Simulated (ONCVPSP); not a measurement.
# Ga: generating and testing an ONCV potential

Do these settings give a usable potential? It is generated, then checked for transferability, scattering, ghosts and hardness.

Program: ONCVPSP 4.0.1.1 (patched build). Reference atom: PBE, scalar-relativistic, spherical and spin-unpolarised. All values are calculated.

## (1) The design

Typed settings, in words:

* element: gallium (Ga, Z = 31)
* type: optimised norm-conserving Vanderbilt (ONCV)
* frozen core: [Ar] 3d10
* valence charge: 3
* reference configuration: 4s2 4p1
* partial waves: 4s: rc 1.40 bohr, ncon 3, nbas 6, qcut 5.9 1/bohr, local; 4p: rc 2.60 bohr, ncon 4, nbas 8, qcut 2.8 1/bohr, 2 projectors, debl 2.7 Ha; d scattering state at 0.33 Ha: rc 2.85 bohr, ncon 4, nbas 7, qcut 4 1/bohr, 2 projectors, debl 0.5 Ha
* local potential: the s channel
* core correction: not asked for

The outer shells as boxes (Hund's rule for the drawing; the calculation is spin-unpolarised):

```
[Ar] core
3d [↑↓][↑↓][↑↓][↑↓][↑↓]
4s [↑↓]
4p [↑ ][  ][  ]
```

The nodes and maxima of the atom's own shells, from an earlier all-electron run, set the scale for the radii.

All-electron outer shells of the reference configuration (PBE, scalar-relativistic, ld1.x):

```
shell  level (eV)  outermost node (bohr)  outermost maximum (bohr)
   3p      -98.86                   0.24                      0.56
   3d      -19.15                      –                      0.53
   4s       -8.95                   0.81                      1.90
   4p       -2.58                   0.87                      2.53
```

## (2) The generation run

The input, Ga.dat:

```
# ATOM AND REFERENCE CONFIGURATION
# atsym  z   nc   nv     iexc    psfile
  Ga 31.00    6    2        4      upf
#
#   n    l    f
    1    0    2.00
    2    0    2.00
    2    1    6.00
    3    0    2.00
    3    1    6.00
    3    2   10.00
    4    0    2.00
    4    1    1.00
#
# PSEUDOPOTENTIAL AND OPTIMIZATION
# lmax
    2
#
#   l,   rc,      ep,       ncon, nbas, qcut
    0    1.40    0.00    3    6    5.90
    1    2.60    0.00    4    8    2.80
    2    2.85    0.33    4    7    4.00
#
# LOCAL POTENTIAL
# lloc, lpopt,  rc(5),   dvloc0
    0    5    1.40    0.00
#
# VANDERBILT-KLEINMAN-BYLANDER PROJECTORs
# l, nproj, debl
    0    0    2.90
    1    2    2.70
    2    2    0.50
#
# MODEL CORE CHARGE
# icmod, fcfact, rcfact
    0    0.00    0.00
#
# LOG DERIVATIVE ANALYSIS
# epsh1, epsh2, depsh
   -2.00    5.00    0.02
#
# OUTPUT GRID
# rlmax, drl
    6.00    0.01
#
# TEST CONFIGURATIONS
# ncnf
    4
# nvcnf
#   n    l    f
    2
    4    0    2.00
    4    1    0.00
#
    2
    4    0    1.00
    4    1    0.00
#
    2
    4    0    2.00
    4    1    0.50
#
    2
    4    0    1.00
    4    1    2.00
#
```

Command:

```
$ oncvpsp.x < Ga.dat > Ga.out
```

Output in Ga.out (without the consistency checks and plot data):

```text
ONCVPSP  (Optimized Norm-Conservinng Vanderbilt PSeudopotential)
scalar-relativistic version 4.0.1.1, modified

#   n    l    f        energy (Ha)
    1    0    2.00    -3.7594425E+02
    2    0    2.00    -4.6389588E+01
    2    1    6.00    -4.0381495E+01
    3    0    2.00    -5.4435284E+00
    3    1    6.00    -3.6330117E+00
    3    2   10.00    -7.0391502E-01
    4    0    2.00    -3.2885947E-01
    4    1    1.00    -9.4783800E-02

Reference configufation results
  iterations    31
  all-electron total energy (Ha)   -1.94393780D+03

Begin loop to  construct optimized pseudo wave functions
and semi-local pseudopoentials for all angular momenta

Calculating optimized projector #   1

 for l=   0

    Fraction of norm inside rc  0.121305
    Optimizing pswf for qcut=   5.89 a_B^-1,  ecut=  17.35 Ha
    Residual kinetic energy error=  2.41D-04 Ha

    Energy error per electron        Cutoff
         Ha          eV             Ha
         0.01000     0.27211        4.56
         0.00100     0.02721       12.26
         0.00010     0.00272       48.33
         0.00001     0.00027      107.43

   Wellstate for l =  1  n =  7
     eigenvalue =   2.6052
     asymptotic potential =   3.1052
     half-point radius =  5.0192

Calculating optimized projector #   1

 for l=   1

    Fraction of norm inside rc  0.343976
    Optimizing pswf for qcut=   2.79 a_B^-1,  ecut=   3.90 Ha
    Residual kinetic energy error=  9.25D-05 Ha

    Energy error per electron        Cutoff
         Ha          eV             Ha
         0.01000     0.27211        1.35
         0.00100     0.02721        2.17
         0.00010     0.00272        3.17
         0.00001     0.00027       25.77

Calculating optimized projector #   2

 for l=   1

    Fraction of norm inside rc  0.163346
    Optimizing pswf for qcut=   2.79 a_B^-1,  ecut=   3.90 Ha
    Residual kinetic energy error=  2.50D-02 Ha

    Energy error per electron        Cutoff
         Ha          eV             Ha
         0.01000     0.27211        4.97
         0.00100     0.02721       13.14
         0.00010     0.00272       36.54
         0.00001     0.00027       42.06

   Wellstate for l =  2  n =  4
     eigenvalue =   0.3300
     asymptotic potential =   0.8300
     half-point radius =  4.5235

   Wellstate for l =  2  n =  5
     eigenvalue =   0.8300
     asymptotic potential =   1.3300
     half-point radius =  5.5432

Calculating optimized projector #   1

 for l=   2

    Fraction of norm inside rc  0.340121
    Optimizing pswf for qcut=   4.01 a_B^-1,  ecut=   8.02 Ha
    Residual kinetic energy error=  1.70D-05 Ha

    Energy error per electron        Cutoff
         Ha          eV             Ha
         0.01000     0.27211        1.76
         0.00100     0.02721        4.60
         0.00010     0.00272        6.44
         0.00001     0.00027       12.33

Calculating optimized projector #   2

 for l=   2

    Fraction of norm inside rc  0.328721
    Optimizing pswf for qcut=   4.01 a_B^-1,  ecut=   8.02 Ha
    Residual kinetic energy error=  2.36D-03 Ha

    Energy error per electron        Cutoff
         Ha          eV             Ha
         0.01000     0.27211        4.87
         0.00100     0.02721       12.74
         0.00010     0.00272       26.82
         0.00001     0.00027       31.12

Construct Vanderbilt / Kleinmman-Bylander projectors

B matrix Hermiticity error, ll=   1
   1   2    5.7528E-05

  Orthonormal projector coefficients -5.1233E+00  1.0410E+00

B matrix Hermiticity error, ll=   2
   1   2    1.9646E-05

  Orthonormal projector coefficients -2.7086E+01  4.2675E-01

Pseudoatom total energy   -2.096134

Diagnostic tests using Vanderbilt-Kleinman-Bylander pseudopotentials
  1 or more projectors used as specified by nproj input data

   l    rcore       rmatch      e in        delta e   norm test  slope test

   0   1.4007791   1.4433098  -0.3288595  -0.0000258   0.9999439   1.0001045

   1   2.6095141   2.6887446  -0.0947838  -0.0000001   1.0000004   1.0000108
   1   2.6095141   2.6887446   2.6052162   0.0000309   1.0000015   1.0000015

   2   2.8544955   2.9411642   0.3300000   0.0000021   1.0000544   1.0000544
   2   2.8544955   2.9411642   0.8300000   0.0000022   1.0000610   1.0000610

 Testing for bound ghosts
   n   l    E NL Schr. Eq   E Basis Diag.   E Cutoff

   2   1       -0.094784       -0.088988     44.22

       2                      -16.640412     31.44  WARNING - GHOST(-)

 Testing for highly-localized positive-energy ghosts
       l    <radius>/rc     E Basis Diag.   E Cutoff

       1        0.823544        3.968933     44.22  WARNING - GHOST(+)

Test configuration 0

   n   l     f        eae           eps        diff
   1   0  2.0000 -375.94425129
   2   0  2.0000  -46.38958798
   2   1  6.0000  -40.38149478
   3   0  2.0000   -5.44352838
   3   1  6.0000   -3.63301169
   3   2 10.0000   -0.70391502
   4   0  2.0000   -0.32885947   -0.32888527   -2.58D-05
   4   1  1.0000   -0.09478380   -0.09478395   -1.48D-07

    Total energies and differences
      AE_ref= -1.94393780D+03  AE_tst= -1.94393780D+03  dif=  0.00D+00
      PS_ref= -2.09613383D+00  PS_tst= -2.09613383D+00  dif= -8.88D-16
      PSP excitation error=  8.88D-16

Test configuration 1

   n   l     f        eae           eps        diff
   1   0  2.0000 -376.25088414
   2   0  2.0000  -46.69347132
   2   1  6.0000  -40.68571976
   3   0  2.0000   -5.74784119
   3   1  6.0000   -3.93746457
   3   2 10.0000   -1.00775638
   4   0  2.0000   -0.60019325   -0.60065867   -4.65D-04

    Total energies and differences
      AE_ref= -1.94393780D+03  AE_tst= -1.94372876D+03  dif=  2.09D-01
      PS_ref= -2.09613383D+00  PS_tst= -1.88738684D+00  dif=  2.09D-01
      PSP excitation error=  2.90D-04

Test configuration 2

   n   l     f        eae           eps        diff
   1   0  2.0000 -376.70002363
   2   0  2.0000  -47.13262576
   2   1  6.0000  -41.12570041
   3   0  2.0000   -6.19075951
   3   1  6.0000   -4.38038008
   3   2 10.0000   -1.44638641
   4   0  1.0000   -0.95804225   -0.95135313    6.69D-03

    Total energies and differences
      AE_ref= -1.94393780D+03  AE_tst= -1.94295231D+03  dif=  9.85D-01
      PS_ref= -2.09613383D+00  PS_tst= -1.11240747D+00  dif=  9.84D-01
      PSP excitation error=  1.76D-03

Test configuration 3

   n   l     f        eae           eps        diff
   1   0  2.0000 -376.08603799
   2   0  2.0000  -46.53045542
   2   1  6.0000  -40.52248217
   3   0  2.0000   -5.58454472
   3   1  6.0000   -3.77408849
   3   2 10.0000   -0.84483076
   4   0  2.0000   -0.45671221   -0.45699132   -2.79D-04
   4   1  0.5000   -0.20660640   -0.20634232    2.64D-04

    Total energies and differences
      AE_ref= -1.94393780D+03  AE_tst= -1.94386319D+03  dif=  7.46D-02
      PS_ref= -2.09613383D+00  PS_tst= -2.02157253D+00  dif=  7.46D-02
      PSP excitation error=  5.08D-05

Test configuration 4

   n   l     f        eae           eps        diff
   1   0  2.0000 -376.01587995
   2   0  2.0000  -46.45782207
   2   1  6.0000  -40.44985786
   3   0  2.0000   -5.51466706
   3   1  6.0000   -3.70410928
   3   2 10.0000   -0.77302955
   4   0  1.0000   -0.36910737   -0.36785435    1.25D-03
   4   1  2.0000   -0.12305940   -0.12351904   -4.60D-04

    Total energies and differences
      AE_ref= -1.94393780D+03  AE_tst= -1.94369754D+03  dif=  2.40D-01
      PS_ref= -2.09613383D+00  PS_tst= -1.85661367D+00  dif=  2.40D-01
      PSP excitation error=  7.42D-04
```

Run time: 3.6 s. Hardware: 1 thread of Neoverse-V1, shared host.

Partial waves on a coarse radial grid (AE all-electron, PS pseudo):

```
r (bohr)    4p AE   4p PS
   0.143   0.1113  0.0054
   0.285  -0.0719  0.0209
   0.428  -0.1954  0.0456
   0.570  -0.1919  0.0781
   0.713  -0.1146  0.1178
   0.855  -0.0104  0.1630
   0.998   0.0971  0.2125
   1.140   0.1951  0.2633
   1.283   0.2809  0.3139
   1.425   0.3524  0.3616
   1.568   0.4112  0.4064
   1.710   0.4578  0.4471
   1.853   0.4941  0.4835
   1.995   0.5211  0.5137
   2.138   0.5402  0.5366
   2.280   0.5524  0.5513
   2.423   0.5587  0.5586
   2.565   0.5602  0.5602
   2.708   0.5574  0.5574
   2.850   0.5513  0.5513
   2.992   0.5425  0.5425
   3.135   0.5313  0.5313
   3.278   0.5184  0.5184
   3.420   0.5042  0.5042
   3.563   0.4888  0.4888
   3.705   0.4729  0.4729
```

## (3) The configuration tests of the same run

Excitation and ionisation energies from 4s2 4p1, with the error of the potential.

| valence configuration | charge | ΔE all-electron (eV) | error AE − PS (meV) |
| --- | --- | --- | --- |
| 4s2 4p0 | +1 | 5.688 | +7.9 |
| 4s1 4p0 | +2 | 26.816 | +48 |
| 4s2 4p0.5 | +0.5 | 2.030 | +1.4 |
| 4s1 4p2 | 0 | 6.538 | +20 |

## (4) Does it scatter like the atom?

Taken from the files of the generation run. The phase is arctan(r·R′/R) of the radial function R, unwrapped, with energies in Ha. A pole is an energy at which the radial function vanishes at the test radius. The pseudo phase is shifted by a multiple of π to meet the all-electron one at the reference energy. Levels narrower than the energy grid can be missing from the poles. The last column is the largest difference on the grid between −0.5 and +0.5 Ha.

| channel | radius (bohr) | reference (Ha) | poles AE | poles PS | window around the reference with phases within 0.05 rad (Ha) | largest difference near zero (rad) |
| --- | --- | --- | --- | --- | --- | --- |
| s | 1.42 | -0.33 | none | 3.82 | below 1.1 | 0.021 |
| p | 2.64 | -0.09 | 0.72, 4.33 | 0.71, 3.70 | below 1.9 | 0.002 |
| d | 2.89 | 0.33 | -0.69, 1.35, 4.28 | 1.34 | -0.6 to 2.2 | 0.015 |

Phases (rad) along the scan:

```
E (Ha)    s AE    s PS    p AE    p PS
 -1.98   1.007   0.976   1.314   1.313
 -1.62   0.912   0.888   1.272   1.271
 -1.26   0.783   0.766   1.204   1.202
 -0.90   0.601   0.592   1.069   1.067
 -0.54   0.344   0.342   0.692   0.689
 -0.18   0.010   0.009  -0.557  -0.557
  0.18  -0.350  -0.363  -1.283  -1.284
  0.54  -0.658  -0.688  -1.504  -1.506
  0.90  -0.884  -0.928  -1.628  -1.632
  1.26  -1.044  -1.096  -1.746  -1.755
  1.62  -1.157  -1.216  -1.946  -1.964
  1.98  -1.241  -1.306  -2.647  -2.701
  2.34  -1.304  -1.375  -4.056  -4.063
  2.70  -1.355  -1.432  -4.423  -4.424
  3.06  -1.395  -1.481  -4.550  -4.556
  3.42  -1.429  -1.524  -4.616  -4.638
  3.78  -1.458  -1.566  -4.661  -4.745
  4.14  -1.483  -1.607  -4.696  -7.463
  4.50  -1.505  -1.652  -4.727  -7.750
  4.86  -1.525  -1.704  -4.759  -7.800
```

## (5) Convergence and ghost test

Read off the output, the cutoffs (Ha) at which the residual kinetic energy of the hardest occupied pseudo-wave falls to 1 and 0.1 mHa per electron: 12 Ha and 48 Ha.

The program's own ghost test: GHOST(-) flagged for d at -452.8 eV; GHOST(+) flagged for p at 108.0 eV.

Cutoff (Ha) at which the first wave of each channel reaches a given error (Ha per electron):

```
  error      s     p     d
1.0e-02    4.6   1.3   1.8
3.2e-03    5.9   1.7   2.9
1.0e-03   12.3   2.2   4.6
3.2e-04   16.5   2.6   5.5
1.0e-04   48.3   3.2   6.4
3.2e-05   75.3  14.3   7.4
1.0e-05  107.4  25.8  12.3
```

## (6) What came out

| quantity | value |
| --- | --- |
| cutoffs for 1 and 0.1 mHa per electron, occupied waves | 12 Ha and 48 Ha |
| bound ghosts | d at -452.81 eV |
| GHOST(+) flags | p at 108 eV |
| largest test error (AE − PS) | +48 meV, for 4s1 4p0 |
| largest phase difference near zero energy, channels read | 0.021 rad |

A bound ghost (d) makes it unfit for use: electrons can fall into a state that the atom doesn't have. By total energies transferability is fair: the largest error is 48 meV on 26.8 eV, for 4s1 4p0. The potential is soft on the atom at that tolerance: the looser tolerance needs 12 Ha. The tighter tolerance needs 48 Ha, and converged work needs a cutoff nearer that. At the looser tolerance the 4s wave is the slowest; 4p needs 2 Ha. Near zero energy the phases of the channels with partial waves agree within 0.021 rad. The program also flags highly localised states, GHOST(+) (p). All of this concerns the isolated atom, not yet a solid.
